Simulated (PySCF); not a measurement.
# KLi (Lithium Potassium): levels of theory compared

Wanted: a comparison of 5 runs (B3LYP/def2-TZVP, PBE/def2-TZVP, PBE0/def2-TZVP, TPSS/def2-TZVP, wB97X/def2-TZVP) of KLi (Lithium Potassium). 

Program for the calculation: PySCF 2.14.0.

4 further runs of the same task are left out: 4 set aside as unsound or not needed.

### 1 The molecule

The species is KLi (2 atoms), meant as a singlet with charge 0. SMILES: `[Li][K]`. The Li1–K2 distance was set to 4.251 Å, away from the relaxed value.

Bond lengths: Li1–K2 4.251 Å.

### 2 A single-point energy at B3LYP/def2-TZVP (run 1)

The input, input.py:

```python
from pyscf import gto, dft

mol = gto.Mole()
mol.atom = '''
Li     0.000000     0.000000    -1.853821
K      0.000000     0.000000     6.179404
'''
mol.verbose = 3
mol.max_memory = 1860
mol.unit = 'bohr'
mol.basis = 'def2-tzvp'
mol.build()

myscf = dft.RKS(mol, xc='b3lyp')
myscf.conv_tol = 1e-10
myscf.grids.level = 5
myscf.kernel()
if not myscf.converged:
    myscf = myscf.newton().run(myscf.mo_coeff, myscf.mo_occ)

e_tot = myscf.e_tot
print('E = %.10f Eh' % e_tot)
```

Started as:

```console
OMP_NUM_THREADS=1 python input.py
```

Standard output:

```text
converged SCF energy = -607.434320623944
E = -607.4343206239 Eh
```

It took 1.3 s on 1 thread of AMD EPYC 9R45 (Zen 5), shared host; peak memory 0.24 GiB.

### 3 The energy at PBE/def2-TZVP (run 2)

The input, run.py:

```python
from pyscf import gto, dft

system = gto.M(
    atom='''
Li     0.000000     0.000000    -1.853821
K      0.000000     0.000000     6.179404
''',
    basis='def2-tzvp',
    max_memory=1860,
    unit='bohr',
    charge=0,
    verbose=3,
)

ks = dft.RKS(system, xc='pbe')
ks.conv_tol = 1e-10
ks.grids.level = 5
ks.kernel()
if not ks.converged:
    ks = ks.newton().run(ks.mo_coeff, ks.mo_occ)

e_tot = ks.e_tot
print(f'total energy: {e_tot:.8f} hartree')
```

Started as:

```console
OMP_NUM_THREADS=1 python run.py
```

Standard output:

```text
converged SCF energy = -607.171013950498
total energy: -607.17101395 hartree
```

It took 1.3 s on 1 thread of AMD EPYC 9R45 (Zen 5), shared host; peak memory 0.24 GiB.

Run 3 isn't shown in full; the table further down has it.

### 4 A single-point energy at TPSS/def2-TZVP (run 4)

The input, job.py:

```python
from pyscf import gto, dft

mol = gto.M(
    atom=[
    ('Li', (0.000000, 0.000000, -0.981000)),
    ('K', (0.000000, 0.000000, 3.270000)),
],
    charge=0,
    max_memory=1860,
    verbose=4,
    basis='def2-tzvp',
)

myscf = dft.RKS(mol)
myscf.xc = 'tpss'
myscf.grids.level = 5
myscf.conv_tol = 1e-10
myscf.kernel()
if not myscf.converged:
    myscf = myscf.newton().run(myscf.mo_coeff, myscf.mo_occ)

e_final = myscf.e_tot
print(f'total energy: {e_final:.8f} hartree')
```

Started as:

```console
OMP_NUM_THREADS=1 python job.py
```

Standard output:

```text
PySCF version 2.14.0

[... 71 lines left out ...]
converged SCF energy = -607.435433809927
total energy: -607.43543381 hartree
```

Run time: 2 s. Hardware: 1 thread of AMD EPYC 9R45 (Zen 5), shared host; peak memory 0.27 GiB.

### 5 A single-point energy at wB97X/def2-TZVP (run 5)

The input, job.py:

```python
from pyscf import gto, dft

system = gto.Mole()
system.atom = '''
Li   0.000000   0.000000  -0.981000
K    0.000000   0.000000   3.270000
'''
system.verbose = 3
system.max_memory = 1860
system.basis = 'def2-tzvp'
system.spin = 0
system.build()

mf = dft.RKS(system, xc='wb97x')
mf.grids.level = 5
mf.conv_tol = 1e-10
mf.kernel()
if not mf.converged:
    mf = mf.newton().run(mf.mo_coeff, mf.mo_occ)

e_tot = mf.e_tot
print('Final energy', e_tot)
```

Started as:

```console
OMP_NUM_THREADS=1 python job.py
```

Standard output:

```text
converged SCF energy = -607.404528911087
Final energy -607.4045289110867
```

Run time: 1.6 s. Hardware: 1 thread of AMD EPYC 9R45 (Zen 5), shared host; peak memory 0.25 GiB.

### 6 Overview of the runs

```
run            level  energy (Eh)  dipole moment (D)  HOMO energy (eV)  LUMO energy (eV)  wall time
  1  B3LYP/def2-TZVP  -607.434321               3.17             -3.05             -1.69      1.3 s
  2    PBE/def2-TZVP  -607.171014               3.32             -2.72             -1.95      1.3 s
  3   PBE0/def2-TZVP  -607.221746               4.05             -3.10             -1.53      1.2 s
  4   TPSS/def2-TZVP  -607.435434               4.46             -2.66             -1.79        2 s
  5  wB97X/def2-TZVP  -607.404529               4.75             -4.28             -0.38      1.6 s
```

### 7 What came out

| quantity | value |
| --- | --- |
| run 5: total energy | -607.40453 Eh |
| run 5: dipole moment | 4.75 D |
| run 5: HOMO energy | -4.28 eV |
| run 5: LUMO energy | -0.38 eV |
| run 5: HOMO–LUMO gap | 3.90 eV |

In words: The dipole moment (its size) runs from 3.17 D (B3LYP/def2-TZVP) to 4.75 D (wB97X/def2-TZVP). The HOMO–LUMO gap runs from 0.77 eV (PBE/def2-TZVP) to 3.90 eV (wB97X/def2-TZVP). Totals of different functionals can't be ranked against each other. All runs together took 7.5 s, the longest 2 s.
